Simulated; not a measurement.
# SrAlGeH: a line through a two-coordinate scan

Program: an electronic-structure code. Level of theory: DFT PBE, scalar-relativistic, plane waves, PAW. These are calculated values, not measurements.

**1. The system as given**

Symmetry: P3m1, No. 156, trigonal system. Conventional cell: a = 4.268 Å, b = 4.268 Å, c = 4.983 Å, α = 90.00°, β = 90.00°, γ = 120.00°. Around Sr (site symmetry 3m) lie 3 H at 2.52 Å. Al (site symmetry 3m) has 1 H at 1.75 Å as nearest neighbours. Around Ge (site symmetry 3m) lie 3 Al at 2.52 Å. H (site symmetry 3m) is surrounded by 1 Al at 1.75 Å and 3 Sr at 2.52 Å.

Structure file:

```
CELL_PARAMETERS angstrom
4.26823 0.00000 0.00000
-2.13411 3.69640 0.00000
0.00000 0.00000 4.98341
ATOMIC_POSITIONS crystal
Sr 0.33333 0.66667 0.00196
Al 0.00000 0.00000 0.45785
Ge 0.66667 0.33333 0.56250
H 0.00000 0.00000 0.10688
```

It goes back to a database entry, which need not be the stable form.

It is the result of an earlier relaxation at this level (volume 19.66 Å³/atom; gap on the mesh: 0.68 eV).

**2. The scan**

The energy is mapped over the lattice constants a and c of the conventional cell.

The axes are (1) lattice constant a (and b): 7 values from 4.140 to 4.396 Å; (2) lattice constant c: 7 values from 4.385 to 5.581 Å.

Nothing else is relaxed (fractional coordinates fixed). Energies count from the relaxed crystal. Points are written as (first, second).

**3. The run at (4.183 Å, 4.385 Å)**

Input file input.yaml:

```yaml
crystal:
  lattice:
    - [4.1829, 0.0, 0.0]
    - [-2.09145, 3.6224976615, 0.0]
    - [0.0, 0.0, 4.3854]
  atoms:
    - { symbol: Sr, position: [0.3333333333, 0.6666666667, 0.0019631141] }
    - { symbol: Al, position: [0.0, 0.0, 0.457849466] }
    - { symbol: Ge, position: [0.6666666667, 0.3333333333, 0.5625038021] }
    - { symbol: H, position: [0.0, 0.0, 0.1068816178] }
basis:
  ecutwfc: 520.0
kpoints:
  mp_grid: { grid: [9, 9, 6] }
hamiltonian:
  xc: pbe
scf:
  occupations: { method: gaussian, width: 0.05 }
output:
  forces: true
  stress: true
  eigenvalues: true
```

On the command line:

```console
> dft run input.yaml --threads 1 --pin off --max-ram 2048MiB --backend cpu --events-out ev --progress --plain --runs-dir out
```

**Question.** How long does this run take on 1 thread of Intel Xeon at 2.50GHz (Skylake/Cascade Lake), shared host, and how much memory does it need?

About 18 s, with a peak of 0.45 GiB.
